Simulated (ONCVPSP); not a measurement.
# Pseudopotential generation for gallium: ONCV, PBEsol

Aim: build the potential from the settings below, then test how well it stands in for the atom: other configurations, scattering, ghost states and the plane-wave cutoff that it needs.

Program: ONCVPSP 4.0.1.1 (patched build). Reference atom: PBEsol, scalar-relativistic, spherical and spin-unpolarised. All values are calculated.

## 1. Settings

Typed settings, in words:

```
element                 : gallium (Ga, Z = 31)
type                    : optimised norm-conserving Vanderbilt (ONCV)
frozen core             : [Ar]
valence charge          : 13
reference configuration : 3d10 4s1 (charge +2)
partial waves           : 4s: rc 1.95 bohr, ncon 4, nbas 9, qcut 3.9 1/bohr, 2 projectors, debl 2.8 Ha; p scattering state at 0.11 Ha: rc 2.05 bohr, ncon 4, nbas 9, qcut 3.3 1/bohr, 2 projectors, debl 2.7 Ha; 3d: rc 0.90 bohr, ncon 5, nbas 10, qcut 21.1 1/bohr, 2 projectors, debl 0.8 Ha
local potential         : polynomial inside 0.75 bohr (lpopt 4, dvloc0 3 Ha)
core correction         : not asked for
```

The outer shells as boxes (Hund's rule for the drawing; the calculation is spin-unpolarised):

```
[Ar] core
3d [↑↓][↑↓][↑↓][↑↓][↑↓]
4s [↑ ]
```

## 2. Generating the potential

File Ga.dat:

```
# ATOM AND REFERENCE CONFIGURATION
# atsym  z   nc   nv     iexc    psfile
  Ga 31.00    5    2  -116133      upf
#
#   n    l    f
    1    0    2.00
    2    0    2.00
    2    1    6.00
    3    0    2.00
    3    1    6.00
    3    2   10.00
    4    0    1.00
#
# PSEUDOPOTENTIAL AND OPTIMIZATION
# lmax
    2
#
#   l,   rc,      ep,       ncon, nbas, qcut
    0    1.95    0.00    4    9    3.90
    1    2.05    0.11    4    9    3.30
    2    0.90    0.00    5   10   21.10
#
# LOCAL POTENTIAL
# lloc, lpopt,  rc(5),   dvloc0
    4    4    0.75    3.00
#
# VANDERBILT-KLEINMAN-BYLANDER PROJECTORs
# l, nproj, debl
    0    2    2.80
    1    2    2.70
    2    2    0.80
#
# MODEL CORE CHARGE
# icmod, fcfact, rcfact
    0    0.00    0.00
#
# LOG DERIVATIVE ANALYSIS
# epsh1, epsh2, depsh
   -3.00    5.00    0.02
#
# OUTPUT GRID
# rlmax, drl
    6.00    0.01
#
# TEST CONFIGURATIONS
# ncnf
    4
# nvcnf
#   n    l    f
    3
    3    2   10.00
    4    0    2.00
    4    1    1.00
#
    2
    3    2   10.00
    4    0    2.00
#
    2
    3    2   10.00
    4    0    0.00
#
    3
    3    2   10.00
    4    0    0.00
    4    1    3.00
#
```

Command:

```bash
$ oncvpsp.x < Ga.dat > Ga.out
```

The output, Ga.out (without the consistency checks and plot data):

```text
ONCVPSP  (Optimized Norm-Conservinng Vanderbilt PSeudopotential)
scalar-relativistic version 4.0.1.1, modified

#   n    l    f        energy (Ha)
    1    0    2.00    -3.7637606E+02
    2    0    2.00    -4.7092232E+01
    2    1    6.00    -4.1103991E+01
    3    0    2.00    -6.1788228E+00
    3    1    6.00    -4.3747456E+00
    3    2   10.00    -1.4474688E+00
    4    0    1.00    -9.5668758E-01

Reference configufation results
  iterations    25
  all-electron total energy (Ha)   -1.94147356D+03

Begin loop to  construct optimized pseudo wave functions
and semi-local pseudopoentials for all angular momenta

   Wellstate for l =  0  n =  6
     eigenvalue =   1.8433
     asymptotic potential =   2.3433
     half-point radius =  3.2812

Calculating optimized projector #   1

 for l=   0

    Fraction of norm inside rc  0.484783
    Optimizing pswf for qcut=   3.89 a_B^-1,  ecut=   7.58 Ha
    Residual kinetic energy error=  5.90D-04 Ha

    Energy error per electron        Cutoff
         Ha          eV             Ha
         0.01000     0.27211        4.90
         0.00100     0.02721        7.13
         0.00010     0.00272       32.01
         0.00001     0.00027       60.95

Calculating optimized projector #   2

 for l=   0

    Fraction of norm inside rc  0.080578
    Optimizing pswf for qcut=   3.89 a_B^-1,  ecut=   7.58 Ha
    Residual kinetic energy error=  5.31D-03 Ha

    Energy error per electron        Cutoff
         Ha          eV             Ha
         0.01000     0.27211        7.01
         0.00100     0.02721       10.87
         0.00010     0.00272       32.00
         0.00001     0.00027       71.50

WARNING wellstate: moderately localized bound state found for n= 4 l=  1
WARNING scattering state with energy  0.05000000
WARNING will be used for the first projector

   Wellstate for l =  1  n =  5
     eigenvalue =   0.0500
     asymptotic potential =   0.5500
     half-point radius =  4.3907

   Wellstate for l =  1  n =  7
     eigenvalue =   2.7500
     asymptotic potential =   3.2500
     half-point radius =  4.1029

Calculating optimized projector #   1

 for l=   1

    Fraction of norm inside rc  0.164869
    Optimizing pswf for qcut=   3.30 a_B^-1,  ecut=   5.46 Ha
    Residual kinetic energy error=  1.56D-03 Ha

    Energy error per electron        Cutoff
         Ha          eV             Ha
         0.01000     0.27211        2.44
         0.00100     0.02721        6.63
         0.00010     0.00272       53.96
         0.00001     0.00027       66.09

Calculating optimized projector #   2

 for l=   1

    Fraction of norm inside rc  0.075797
    Optimizing pswf for qcut=   3.30 a_B^-1,  ecut=   5.46 Ha
    Residual kinetic energy error=  2.08D-02 Ha

    Energy error per electron        Cutoff
         Ha          eV             Ha
         0.01000     0.27211        7.32
         0.00100     0.02721       16.47
         0.00010     0.00272       54.86
         0.00001     0.00027       79.11

WARNING wellstate: negative energy specified for n= 4 l=  2
WARNING scattering state with energy  0.25000000
WARNING will be used for the first projector

   Wellstate for l =  2  n =  4
     eigenvalue =   0.2500
     asymptotic potential =   0.7500
     half-point radius =  2.2048

Calculating optimized projector #   1

 for l=   2

    Fraction of norm inside rc  0.682918
    Optimizing pswf for qcut=  21.10 a_B^-1,  ecut= 222.66 Ha
    Residual kinetic energy error=  2.77D-08 Ha

    Energy error per electron        Cutoff
         Ha          eV             Ha
         0.01000     0.27211      126.14
         0.00100     0.02721      152.12
         0.00010     0.00272      173.57
         0.00001     0.00027      190.99

Calculating optimized projector #   2

 for l=   2

    Fraction of norm inside rc  0.055246
    Optimizing pswf for qcut=  21.10 a_B^-1,  ecut= 222.66 Ha
    Residual kinetic energy error=  1.10D-08 Ha

    Energy error per electron        Cutoff
         Ha          eV             Ha
         0.01000     0.27211      101.39
         0.00100     0.02721      133.33
         0.00010     0.00272      159.43
         0.00001     0.00027      180.87

Construct Vanderbilt / Kleinmman-Bylander projectors

B matrix Hermiticity error, ll=   0
   1   2   -1.4640E-04

  Orthonormal projector coefficients  1.0406E+01  1.0305E+00

B matrix Hermiticity error, ll=   1
   1   2   -8.6131E-05

  Orthonormal projector coefficients  7.4539E+00  1.3892E+00

B matrix Hermiticity error, ll=   2
   1   2    2.2888E-04

  Orthonormal projector coefficients -3.1300E+01 -7.5439E+00

Pseudoatom total energy  -75.806825

Diagnostic tests using Vanderbilt-Kleinman-Bylander pseudopotentials
  1 or more projectors used as specified by nproj input data

   l    rcore       rmatch      e in        delta e   norm test  slope test

   0   1.9581979   2.0176530  -0.9566876  -0.0000011   1.0001340   1.0001593
   0   1.9581979   2.0176530   1.8433124   0.0000212   1.0001832   1.0001832

   1   2.0541891   2.1165588   0.0500000   0.0000021   1.0000716   1.0000716
   1   2.0541891   2.1165588   2.7500000   0.0000498   1.0002821   1.0002821

   2   0.9051427   0.9326248  -1.4474688  -0.0000186   1.0001980   1.0002120
   2   0.9051427   0.9326248   0.2500000  -0.0000257   1.0004124   1.0004124

 Testing for bound ghosts
   n   l    E NL Schr. Eq   E Basis Diag.   E Cutoff

       0                       -1.195586     90.62  WARNING - GHOST(-)
   1   0       -0.956689       -0.955898     90.62

   2   1       -0.649668       -0.646470     94.11

   3   2       -1.447487       -1.436986    676.31

 Testing for highly-localized positive-energy ghosts
       l    <radius>/rc     E Basis Diag.   E Cutoff

       1        0.426951        4.269133     94.11  WARNING - GHOST(+)

Test configuration 0

   n   l     f        eae           eps        diff
   1   0  2.0000 -376.37605627
   2   0  2.0000  -47.09223196
   2   1  6.0000  -41.10399110
   3   0  2.0000   -6.17882276
   3   1  6.0000   -4.37474556
   3   2 10.0000   -1.44746884   -1.44748744   -1.86D-05
   4   0  1.0000   -0.95668758   -0.95668872   -1.14D-06

    Total energies and differences
      AE_ref= -1.94147356D+03  AE_tst= -1.94147356D+03  dif=  0.00D+00
      PS_ref= -7.58068248D+01  PS_tst= -7.58068248D+01  dif=  2.84D-14
      PSP excitation error= -2.84D-14

Test configuration 1

psatom: WARNING lschvkbb convergence error n,l,iter=   1   0  36
ea(ii),et,emin,emax -7.250111E-01 -7.975122E-01 -7.975122E-01 -7.975122E-01
run_config: WARNING for fully non-local PS atom, stg. 1
 WARNING no output for configuration 2

Test configuration 2

psatom: WARNING lschvkbb convergence error n,l,iter=   1   0  36
ea(ii),et,emin,emax -7.250111E-01 -7.975122E-01 -7.975122E-01 -7.975122E-01
run_config: WARNING for fully non-local PS atom, stg. 1
 WARNING no output for configuration 3

Test configuration 3

   n   l     f        eae           eps        diff
   1   0  2.0000 -376.87265926
   2   0  2.0000  -47.57482234
   2   1  6.0000  -41.58775287
   3   0  2.0000   -6.66601193
   3   1  6.0000   -4.86164884
   3   2 10.0000   -1.92780147   -1.92252641    5.28D-03

    Total energies and differences
      AE_ref= -1.94147356D+03  AE_tst= -1.94032986D+03  dif=  1.14D+00
      PS_ref= -7.58068248D+01  PS_tst= -7.46638619D+01  dif=  1.14D+00
      PSP excitation error=  7.36D-04

Test configuration 4

   n   l     f        eae           eps        diff
   1   0  2.0000 -375.75606837
   2   0  2.0000  -46.47847986
   2   1  6.0000  -40.48924072
   3   0  2.0000   -5.56664160
   3   1  6.0000   -3.76227330
   3   2 10.0000   -0.83584372   -0.83772655   -1.88D-03
   4   1  3.0000   -0.14787032   -0.14833533   -4.65D-04

    Total energies and differences
      AE_ref= -1.94147356D+03  AE_tst= -1.94196695D+03  dif= -4.93D-01
      PS_ref= -7.58068248D+01  PS_tst= -7.63030605D+01  dif= -4.96D-01
      PSP excitation error=  2.85D-03
```

Run time: 6.2 s. Hardware: 1 thread of Neoverse-N1, shared host.

The projector energies used in the p channel were 0.050, 2.750 Ha; the program set a typed value aside. The projector energies used in the d channel were -1.447, 0.250 Ha; the program set a typed value aside.

Partial waves on a coarse radial grid (AE all-electron, PS pseudo):

| r (bohr) | 3d AE | 3d PS | 4s AE | 4s PS |
| --- | --- | --- | --- | --- |
| 0.103 | 0.1537 | 0.0593 | 0.1612 | 0.0127 |
| 0.205 | 0.5294 | 0.3585 | 0.1459 | 0.0294 |
| 0.308 | 0.8551 | 0.7937 | -0.1352 | 0.0532 |
| 0.410 | 1.0381 | 1.0858 | -0.3254 | 0.0849 |
| 0.513 | 1.1002 | 1.1549 | -0.3601 | 0.1257 |
| 0.615 | 1.0820 | 1.1026 | -0.2794 | 0.1751 |
| 0.718 | 1.0198 | 1.0224 | -0.1358 | 0.2340 |
| 0.820 | 0.9381 | 0.9379 | 0.0284 | 0.3000 |
| 0.923 | 0.8490 | 0.8488 | 0.1918 | 0.3717 |
| 1.025 | 0.7615 | 0.7614 | 0.3384 | 0.4440 |
| 1.128 | 0.6778 | 0.6777 | 0.4650 | 0.5149 |
| 1.230 | 0.6012 | 0.6011 | 0.5672 | 0.5811 |
| 1.332 | 0.5314 | 0.5313 | 0.6468 | 0.6416 |
| 1.435 | 0.4680 | 0.4679 | 0.7060 | 0.6950 |
| 1.538 | 0.4112 | 0.4111 | 0.7462 | 0.7373 |
| 1.640 | 0.3612 | 0.3611 | 0.7697 | 0.7653 |
| 1.743 | 0.3164 | 0.3163 | 0.7796 | 0.7783 |
| 1.845 | 0.2771 | 0.2770 | 0.7778 | 0.7776 |
| 1.948 | 0.2421 | 0.2420 | 0.7664 | 0.7663 |
| 2.050 | 0.2115 | 0.2114 | 0.7476 | 0.7475 |
| 2.153 | 0.1843 | 0.1843 | 0.7226 | 0.7225 |
| 2.255 | 0.1607 | 0.1606 | 0.6934 | 0.6933 |
| 2.358 | 0.1397 | 0.1397 | 0.6607 | 0.6607 |
| 2.460 | 0.1215 | 0.1215 | 0.6263 | 0.6262 |
| 2.562 | 0.1056 | 0.1056 | 0.5905 | 0.5905 |
| 2.665 | 0.0916 | 0.0915 | 0.5540 | 0.5539 |

## 3. The configuration tests of the same run

2 tests gave no usable energy difference (3d10 4s2 4p1; 3d10 4s2).

Excitation and ionisation energies from 3d10 4s1, with the error of the potential.

```csv
valence configuration,charge,ΔE all-electron (eV),error AE − PS (meV)
3d10 4s0,+3,31.122,+20
3d10 4s0 4p3,0,-13.426,+78
```

## 4. Logarithmic derivatives

Taken from the files of the generation run. The phase is arctan(r·R′/R) of the radial function R, unwrapped, with energies in Ha. A pole is an energy at which the radial function vanishes at the test radius. The pseudo phase is shifted by a multiple of π to meet the all-electron one at the reference energy. Levels narrower than the energy grid can be missing from the poles. The last column is the largest difference on the grid between −0.5 and +0.5 Ha.

| channel | radius (bohr) | reference (Ha) | poles AE | poles PS | window around the reference with phases within 0.05 rad (Ha) | largest difference near zero (rad) |
| --- | --- | --- | --- | --- | --- | --- |
| s | 1.98 | -0.96 | 0.66 | -1.19, 0.66 | above -1.2 | 0.000 |
| p | 2.08 | 0.05 | 1.08 | 1.07, 4.27 | below 3.4 | 0.001 |
| d | 0.92 | -1.45 | 1.04 | 1.04 | the whole range | 0.000 |

Phases (rad) along the scan:

| E (Ha) | p AE | p PS | d AE | d PS |
| --- | --- | --- | --- | --- |
| -2.98 | 1.253 | 1.247 | -0.165 | -0.165 |
| -2.54 | 1.194 | 1.188 | -0.500 | -0.500 |
| -2.10 | 1.098 | 1.091 | -0.789 | -0.789 |
| -1.66 | 0.911 | 0.902 | -1.009 | -1.009 |
| -1.22 | 0.452 | 0.438 | -1.170 | -1.170 |
| -0.78 | -0.505 | -0.512 | -1.289 | -1.289 |
| -0.34 | -1.113 | -1.113 | -1.381 | -1.381 |
| 0.10 | -1.353 | -1.353 | -1.453 | -1.453 |
| 0.54 | -1.475 | -1.475 | -1.513 | -1.513 |
| 0.98 | -1.556 | -1.556 | -1.564 | -1.564 |
| 1.42 | -1.621 | -1.622 | -1.610 | -1.610 |
| 1.86 | -1.687 | -1.688 | -1.652 | -1.652 |
| 2.30 | -1.769 | -1.770 | -1.692 | -1.692 |
| 2.74 | -1.904 | -1.904 | -1.731 | -1.731 |
| 3.18 | -2.223 | -2.232 | -1.770 | -1.770 |
| 3.62 | -3.245 | -3.416 | -1.812 | -1.812 |
| 4.06 | -4.130 | -4.387 | -1.856 | -1.856 |
| 4.50 | -4.397 | -6.416 | -1.905 | -1.905 |
| 4.94 | -4.510 | -7.517 | -1.961 | -1.961 |

## 5. Convergence and ghost test

Read off the output, the cutoffs (Ha) at which the residual kinetic energy of the hardest occupied pseudo-wave falls to 1 and 0.1 mHa per electron: 152 Ha and 174 Ha.

The program's own ghost test: GHOST(-) flagged for s at -32.5 eV; GHOST(+) flagged for p at 116.2 eV.

Cutoff (Ha) at which the first wave of each channel reaches a given error (Ha per electron):

| error | s | p | d |
| --- | --- | --- | --- |
| 1.0e-02 | 4.9 | 2.4 | 126.1 |
| 3.2e-03 | 6.0 | 3.0 | 139.3 |
| 1.0e-03 | 7.1 | 6.6 | 152.1 |
| 3.2e-04 | 10.7 | 22.4 | 163.5 |
| 1.0e-04 | 32.0 | 54.0 | 173.6 |
| 3.2e-05 | 54.9 | 61.7 | 182.1 |
| 1.0e-05 | 60.9 | 66.1 | 191.0 |

## 6. Summary of results

| quantity | value |
| --- | --- |
| cutoffs for 1 and 0.1 mHa per electron, occupied waves | 152 Ha and 174 Ha |
| bound ghosts | s at -32.53 eV |
| GHOST(+) flags | p at 116 eV |
| largest test error (AE − PS) | +78 meV, for 3d10 4s0 4p3 (2 tests unsolved) |
| largest phase difference near zero energy, channels read | 0.001 rad |
| projector energies reset by the program | p: 0.050, 2.750 Ha; d: -1.447, 0.250 Ha |

In words: It has a bound ghost (s), a state that the atom doesn't have, and that rules the file out. By total energies transferability is fair where solved: the largest error is 78 meV on 13.4 eV, for 3d10 4s0 4p3. Of the tests 2 gave no usable energy difference, which is a warning in itself. It counts as very hard, with 152 Ha needed at the looser tolerance. At the looser tolerance the 3d wave is the slowest; 4s needs 7 Ha. Near zero energy the phases of the channels with partial waves agree within 0.001 rad. The pseudo curves have a pole with no partner nearby in the atom's: s at -1.19 Ha. The program also flags highly localised states, GHOST(+) (p). These are tests on the free atom; a crystal test is still owed.
